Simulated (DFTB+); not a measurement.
**C6H15InN2 (InMe2(amdMe)): a chain of runs**

Aim: energy and gradient (GFN1-xTB), then energy and gradient, then energy and forces, then energy and forces, then energy and forces, then energy and forces of C6H15InN2 (InMe2(amdMe)). The setting varied is the mixer damping. 

The results are computed with DFTB+ 25.1.

### Step 1. The system as given

The species is C6H15InN2 (24 atoms), meant as a singlet with charge 0. As SMILES, `CC1[N](C)[In]([CH3])([CH3])<-[N]=1C`. Geometry: a GFN2-xTB relaxation, a rough one for these elements and not checked as a minimum.

Some bond lengths: In1–C2 2.229 Å, In1–C6 2.231 Å, In1–N10 2.223 Å, N10–C11 1.440 Å, N10–C12 1.317 Å, C12–C13 1.503 Å, In1–N14 2.222 Å, C12–N14 1.317 Å, N14–C15 1.440 Å, C2–H3 1.088 Å, C2–H4 1.088 Å, C2–H5 1.088 Å, C6–H7 1.088 Å, C6–H8 1.088 Å, C6–H9 1.088 Å, C11–H16 1.096 Å. Some angles: C2–In1–C6 138.6°, C2–In1–N10 108.1°, C2–In1–N14 107.6°, C6–In1–N10 107.7°, C6–In1–N14 108.0°, N10–In1–N14 59.8°, In1–N10–C11 145.0°, In1–N10–C12 92.8°, C11–N10–C12 122.2°, N10–C12–C13 122.7°.

### Step 2. Energy and forces at GFN1-xTB (run 1)

Input file dftb_in.hsd:

```
Geometry = GenFormat {
  24 C
  In C H N
     1  1      1.340920      0.019260      0.867560
     2  2      0.883590      0.003400      3.049530
     3  3     -0.198780      0.024580      3.160300
     4  3      1.316640      0.873390      3.538700
     5  3      1.278230     -0.898800      3.512300
     6  2      3.127500      0.042750     -0.468550
     7  3      2.775490     -0.005880     -1.496990
     8  3      3.768930     -0.811710     -0.263200
     9  3      3.696980      0.958320     -0.323200
    10  4     -0.294700      1.106760     -0.172450
    11  2     -0.810660      2.403520     -0.526040
    12  2     -0.887310     -0.009660     -0.544010
    13  2     -2.152470     -0.025400     -1.355550
    14  4     -0.271390     -1.110140     -0.163460
    15  2     -0.756950     -2.420860     -0.507640
    16  3     -0.907950      2.523410     -1.611170
    17  3     -0.109190      3.152130     -0.158720
    18  3     -1.787400      2.597600     -0.065710
    19  3     -1.900700     -0.015930     -2.415770
    20  3     -2.759620      0.848940     -1.137190
    21  3     -2.732820     -0.919790     -1.146160
    22  3     -0.040650     -3.150390     -0.130710
    23  3     -0.846660     -2.552730     -1.592060
    24  3     -1.731010     -2.632760     -0.049810
}
Hamiltonian = xTB {
  Method = "GFN1-xTB"
  Charge = 0
  MaxSCCIterations = 100
  Mixer = Anderson {
    MixingParameter = 0.02
  }
  Filling = Fermi {
    Temperature [K] = 300
  }
}
Analysis {
  PrintForces = Yes
}
Options {
  WriteResultsTag = Yes
}
ParserOptions {
  ParserVersion = 14
}
```

The run is started by

```console
$ dftb+ > run.log
```

What it wrote:

```text
|  DFTB+ development version (commit: a23bfb2)

Reading input file 'dftb_in.hsd'
Parser version: 14

--------------------------------------------------------------------------------

Processed input in HSD format written to 'dftb_pin.hsd'

[... 43 lines left out ...]
 iSCC Total electronic   Diff electronic      SCC error
[... 6 lines left out ...]
Total Energy:                      -28.6495879182 H         -779.5950 eV
Extrapolated to 0K:                -28.6495879182 H         -779.5950 eV
Total Mermin free energy:          -28.6495879182 H         -779.5950 eV
Force related energy:              -28.6495879182 H         -779.5950 eV

--------------------------------------------------------------------------------
--------------------------------------------------------------------------------
Pre-SCC initialisation                 +       0.01 (  3.1%)       0.01 (  0.5%)
SCC                                    +       0.43 ( 89.8%)       2.68 ( 97.5%)
Post-SCC processing                    +       0.03 (  6.6%)       0.05 (  1.9%)
--------------------------------------------------------------------------------
Missing                                +       0.00 (  0.5%)       0.00 (  0.1%)
Total                                  =       0.48 (100.0%)       2.75 (100.0%)
--------------------------------------------------------------------------------
```

detailed.out:

```text
Fermi distribution function

Calculation with static geometry

********************************************************************************
 iSCC Total electronic   Diff electronic      SCC error
   89   -0.28994559E+02   -0.31334935E-11    0.78406760E-05
********************************************************************************

 Total charge:    -0.00000000

[... 182 lines left out ...]
Band energy:                       -27.4527348267 H         -747.0269 eV
[... 8 lines left out ...]
Repulsive energy:                    0.3552814050 H            9.6677 eV
[... 1 line left out ...]
Total energy:                      -28.6495879182 H         -779.5950 eV
[... 2 lines left out ...]
Force related energy:              -28.6495879182 H         -779.5950 eV
[... 1 line left out ...]
Non-constrained calculation

SCC converged

Total Forces
    1      0.012221805125      0.000174742101      0.007396076058
    2      0.000903512568      0.000060720783     -0.003270940159
    3      0.000016085902      0.000000992671      0.002633793599
[... 20 lines of this table left out ...]
   24      0.000142015030      0.000724872904      0.000163006693

Maximal derivative component:        0.168408E-01 au

Dipole moment:   -0.50806415   -0.00536472   -0.35221959 au
Dipole moment:   -1.29137037   -0.01363576   -0.89525297 Debye
```

Run time: 3 s. Hardware: 1 thread of AMD EPYC (Zen 3), shared host.

### Step 3. Energy and gradient at GFN1-xTB (run 2)

Input file dftb_in.hsd:

```
Geometry {
  TypeNames {
    "In" "C" "H" "N"
  }
  TypesAndCoordinates [Angstrom] {
    1 1.340920 0.019260 0.867560
    2 0.883590 0.003400 3.049530
    3 -0.198780 0.024580 3.160300
    3 1.316640 0.873390 3.538700
    3 1.278230 -0.898800 3.512300
    2 3.127500 0.042750 -0.468550
    3 2.775490 -0.005880 -1.496990
    3 3.768930 -0.811710 -0.263200
    3 3.696980 0.958320 -0.323200
    4 -0.294700 1.106760 -0.172450
    2 -0.810660 2.403520 -0.526040
    2 -0.887310 -0.009660 -0.544010
    2 -2.152470 -0.025400 -1.355550
    4 -0.271390 -1.110140 -0.163460
    2 -0.756950 -2.420860 -0.507640
    3 -0.907950 2.523410 -1.611170
    3 -0.109190 3.152130 -0.158720
    3 -1.787400 2.597600 -0.065710
    3 -1.900700 -0.015930 -2.415770
    3 -2.759620 0.848940 -1.137190
    3 -2.732820 -0.919790 -1.146160
    3 -0.040650 -3.150390 -0.130710
    3 -0.846660 -2.552730 -1.592060
    3 -1.731010 -2.632760 -0.049810
  }
}

Hamiltonian = xTB {
  Method = "GFN1-xTB"
  MaxSCCIterations = 100
  Mixer = Anderson {
    MixingParameter = 0.05
  }
  Filling = Fermi {
    Temperature [Kelvin] = 300
  }
}

Analysis {
  PrintForces = Yes
}

Options {
  WriteResultsTag = Yes
}

InputVersion = 25.1
```

The run is started by

```console
$ dftb+ > output.log
```

What it wrote:

```text
|  DFTB+ development version (commit: a23bfb2)

Reading input file 'dftb_in.hsd'
Parser version: 14

--------------------------------------------------------------------------------

Processed input in HSD format written to 'dftb_pin.hsd'

[... 43 lines left out ...]
 iSCC Total electronic   Diff electronic      SCC error
[... 6 lines left out ...]
Total Energy:                      -28.6495879182 H         -779.5950 eV
Extrapolated to 0K:                -28.6495879182 H         -779.5950 eV
Total Mermin free energy:          -28.6495879182 H         -779.5950 eV
Force related energy:              -28.6495879182 H         -779.5950 eV

--------------------------------------------------------------------------------
--------------------------------------------------------------------------------
Pre-SCC initialisation                 +       0.01 (  4.9%)       0.03 (  1.8%)
SCC                                    +       0.26 ( 83.6%)       1.47 ( 93.9%)
Post-SCC processing                    +       0.03 ( 10.6%)       0.06 (  3.9%)
--------------------------------------------------------------------------------
Missing                                +       0.00 (  0.8%)       0.01 (  0.4%)
Total                                  =       0.31 (100.0%)       1.57 (100.0%)
--------------------------------------------------------------------------------
```

detailed.out:

```text
Fermi distribution function

Calculation with static geometry

********************************************************************************
 iSCC Total electronic   Diff electronic      SCC error
   49   -0.28994559E+02   -0.11723955E-12    0.74397649E-05
********************************************************************************

 Total charge:    -0.00000000

[... 182 lines left out ...]
Band energy:                       -27.4527210345 H         -747.0265 eV
[... 8 lines left out ...]
Repulsive energy:                    0.3552814050 H            9.6677 eV
[... 1 line left out ...]
Total energy:                      -28.6495879182 H         -779.5950 eV
[... 2 lines left out ...]
Force related energy:              -28.6495879182 H         -779.5950 eV
[... 1 line left out ...]
Non-constrained calculation

SCC converged

Total Forces
    1      0.012222020480      0.000174743539      0.007396219010
    2      0.000903337351      0.000060716447     -0.003270511155
    3      0.000016619328      0.000000982547      0.002633743638
[... 20 lines of this table left out ...]
   24      0.000141711760      0.000724753380      0.000163114682

Maximal derivative component:        0.168400E-01 au

Dipole moment:   -0.50805295   -0.00536467   -0.35221219 au
Dipole moment:   -1.29134190   -0.01363564   -0.89523415 Debye
```

Run time: 1.8 s. Hardware: 1 thread of AMD EPYC (Zen 3), shared host.

### Step 4. Energy and forces at GFN1-xTB (run 3)

dftb_in.hsd: that of step 3 with these lines changed.

```diff
@@ -1,6 +1,6 @@
-Geometry {
-  TypeNames {
+Geometry = {
+  TypeNames = {
     "In" "C" "H" "N"
   }
-  TypesAndCoordinates [Angstrom] {
+  TypesAndCoordinates [Angstrom] = {
     1 1.340920 0.019260 0.867560
@@ -36,6 +36,6 @@
   Mixer = Anderson {
-    MixingParameter = 0.05
+    MixingParameter = 0.1
   }
   Filling = Fermi {
-    Temperature [Kelvin] = 300
+    Temperature [K] = 300
   }
@@ -43,3 +43,3 @@
 
-Analysis {
+Analysis = {
   PrintForces = Yes
@@ -47,3 +47,3 @@
 
-Options {
+Options = {
   WriteResultsTag = Yes
@@ -51,2 +51,4 @@
 
-InputVersion = 25.1
+ParserOptions = {
+  ParserVersion = 14
+}
```

The run is started by

```console
$ dftb+ > run.log
```

What it wrote:

```text
|  DFTB+ development version (commit: a23bfb2)

Reading input file 'dftb_in.hsd'
Parser version: 14

--------------------------------------------------------------------------------

Processed input in HSD format written to 'dftb_pin.hsd'

[... 43 lines left out ...]
 iSCC Total electronic   Diff electronic      SCC error
[... 6 lines left out ...]
Total Energy:                      -28.6495879182 H         -779.5950 eV
Extrapolated to 0K:                -28.6495879182 H         -779.5950 eV
Total Mermin free energy:          -28.6495879182 H         -779.5950 eV
Force related energy:              -28.6495879182 H         -779.5950 eV

--------------------------------------------------------------------------------
--------------------------------------------------------------------------------
Pre-SCC initialisation                 +       0.02 ( 10.0%)       0.02 (  3.9%)
SCC                                    +       0.11 ( 69.7%)       0.56 ( 89.2%)
Post-SCC processing                    +       0.03 ( 18.7%)       0.04 (  5.9%)
--------------------------------------------------------------------------------
Missing                                +       0.00 (  1.6%)       0.01 (  1.0%)
Total                                  =       0.16 (100.0%)       0.62 (100.0%)
--------------------------------------------------------------------------------
```

detailed.out:

```text
Fermi distribution function

Calculation with static geometry

********************************************************************************
 iSCC Total electronic   Diff electronic      SCC error
   21   -0.28994559E+02   -0.53666938E-09    0.92492501E-05
********************************************************************************

 Total charge:    -0.00000000

[... 182 lines left out ...]
Band energy:                       -27.4527164578 H         -747.0264 eV
[... 8 lines left out ...]
Repulsive energy:                    0.3552814050 H            9.6677 eV
[... 1 line left out ...]
Total energy:                      -28.6495879182 H         -779.5950 eV
[... 2 lines left out ...]
Force related energy:              -28.6495879182 H         -779.5950 eV
[... 1 line left out ...]
Non-constrained calculation

SCC converged

Total Forces
    1      0.012221942854      0.000174766079      0.007396111037
    2      0.000903319980      0.000060718237     -0.003270794977
    3      0.000016670880      0.000000981488      0.002633738488
[... 20 lines of this table left out ...]
   24      0.000141531095      0.000724664236      0.000163192011

Maximal derivative component:        0.168395E-01 au

Dipole moment:   -0.50804708   -0.00536290   -0.35220956 au
Dipole moment:   -1.29132697   -0.01363113   -0.89522747 Debye
```

It took 0.79 s on 1 thread of AMD EPYC (Zen 3), shared host.

Runs 4 to 5 aren't shown in full; the table further down has their settings and results.

### Step 5. Energy and gradient at GFN1-xTB (run 6)

dftb_in.hsd: that of step 4 with these lines changed.

```diff
@@ -1,6 +1,6 @@
-Geometry = {
-  TypeNames = {
+Geometry {
+  TypeNames {
     "In" "C" "H" "N"
   }
-  TypesAndCoordinates [Angstrom] = {
+  TypesAndCoordinates [Angstrom] {
     1 1.340920 0.019260 0.867560
@@ -31,3 +31,2 @@
 }
-
 Hamiltonian = xTB {
@@ -36,18 +35,15 @@
   Mixer = Anderson {
-    MixingParameter = 0.1
+    MixingParameter = 0.7
   }
   Filling = Fermi {
-    Temperature [K] = 300
+    Temperature [Kelvin] = 300
   }
 }
-
-Analysis = {
+Analysis {
   PrintForces = Yes
 }
-
-Options = {
+Options {
   WriteResultsTag = Yes
 }
-
-ParserOptions = {
+ParserOptions {
   ParserVersion = 14
```

The run is started by

```console
$ dftb+ > run.log
```

What it wrote:

```text
|  DFTB+ development version (commit: a23bfb2)

Reading input file 'dftb_in.hsd'
Parser version: 14

--------------------------------------------------------------------------------

Processed input in HSD format written to 'dftb_pin.hsd'

[... 43 lines left out ...]
 iSCC Total electronic   Diff electronic      SCC error
[... 6 lines left out ...]
Total Energy:                      -28.6495879182 H         -779.5950 eV
Extrapolated to 0K:                -28.6495879182 H         -779.5950 eV
Total Mermin free energy:          -28.6495879182 H         -779.5950 eV
Force related energy:              -28.6495879182 H         -779.5950 eV

--------------------------------------------------------------------------------
--------------------------------------------------------------------------------
Pre-SCC initialisation                 +       0.02 ( 12.5%)       0.02 (  3.7%)
SCC                                    +       0.08 ( 61.3%)       0.33 ( 75.6%)
Post-SCC processing                    +       0.03 ( 24.3%)       0.09 ( 20.2%)
--------------------------------------------------------------------------------
Missing                                +       0.00 (  1.9%)       0.00 (  0.5%)
Total                                  =       0.13 (100.0%)       0.43 (100.0%)
--------------------------------------------------------------------------------
```

detailed.out:

```text
Fermi distribution function

Calculation with static geometry

********************************************************************************
 iSCC Total electronic   Diff electronic      SCC error
   15   -0.28994559E+02    0.10218280E-08    0.88910218E-05
********************************************************************************

 Total charge:    -0.00000000

[... 182 lines left out ...]
Band energy:                       -27.4527320188 H         -747.0268 eV
[... 8 lines left out ...]
Repulsive energy:                    0.3552814050 H            9.6677 eV
[... 1 line left out ...]
Total energy:                      -28.6495879182 H         -779.5950 eV
[... 2 lines left out ...]
Force related energy:              -28.6495879182 H         -779.5950 eV
[... 1 line left out ...]
Non-constrained calculation

SCC converged

Total Forces
    1      0.012222586284      0.000174708367      0.007396537441
    2      0.000903315183      0.000060713883     -0.003270576734
    3      0.000016548155      0.000000984476      0.002633749378
[... 20 lines of this table left out ...]
   24      0.000141853734      0.000724829625      0.000163080722

Maximal derivative component:        0.168410E-01 au

Dipole moment:   -0.50805756   -0.00536759   -0.35221669 au
Dipole moment:   -1.29135360   -0.01364306   -0.89524559 Debye
```

Run time: 0.55 s. Hardware: 1 thread of AMD EPYC (Zen 3), shared host.

### Step 6. All runs side by side

```
run  mixer damping  energy (Eh)  dipole moment (D)  HOMO energy (eV)  LUMO energy (eV)  wall time
  1           0.02   -28.649588               1.57             -9.44             -5.76        3 s
  2           0.05   -28.649588               1.57             -9.44             -5.76      1.8 s
  3            0.1   -28.649588               1.57             -9.44             -5.76     0.79 s
  4            0.2   -28.649588               1.57             -9.44             -5.76     0.67 s
  5            0.4   -28.649588               1.57             -9.44             -5.76     0.52 s
  6            0.7   -28.649588               1.57             -9.44             -5.76     0.55 s
```

### Step 7. Outcome

| quantity | value |
| --- | --- |
| run 6, GFN1-xTB: total energy | -28.64959 Eh |
| run 6, GFN1-xTB: dipole moment | 1.57 D |
| run 6, GFN1-xTB: HOMO energy | -9.44 eV |
| run 6, GFN1-xTB: LUMO energy | -5.76 eV |
| run 6, GFN1-xTB: HOMO–LUMO gap | 3.68 eV |
| run 6, GFN1-xTB: largest force on an atom | 1.019 eV/Å |

In words: Of the runs within 0.1 mEh of the first, run 5 is fastest: 0.52 s against 3 s. All runs together took 7.3 s, the longest 3 s.
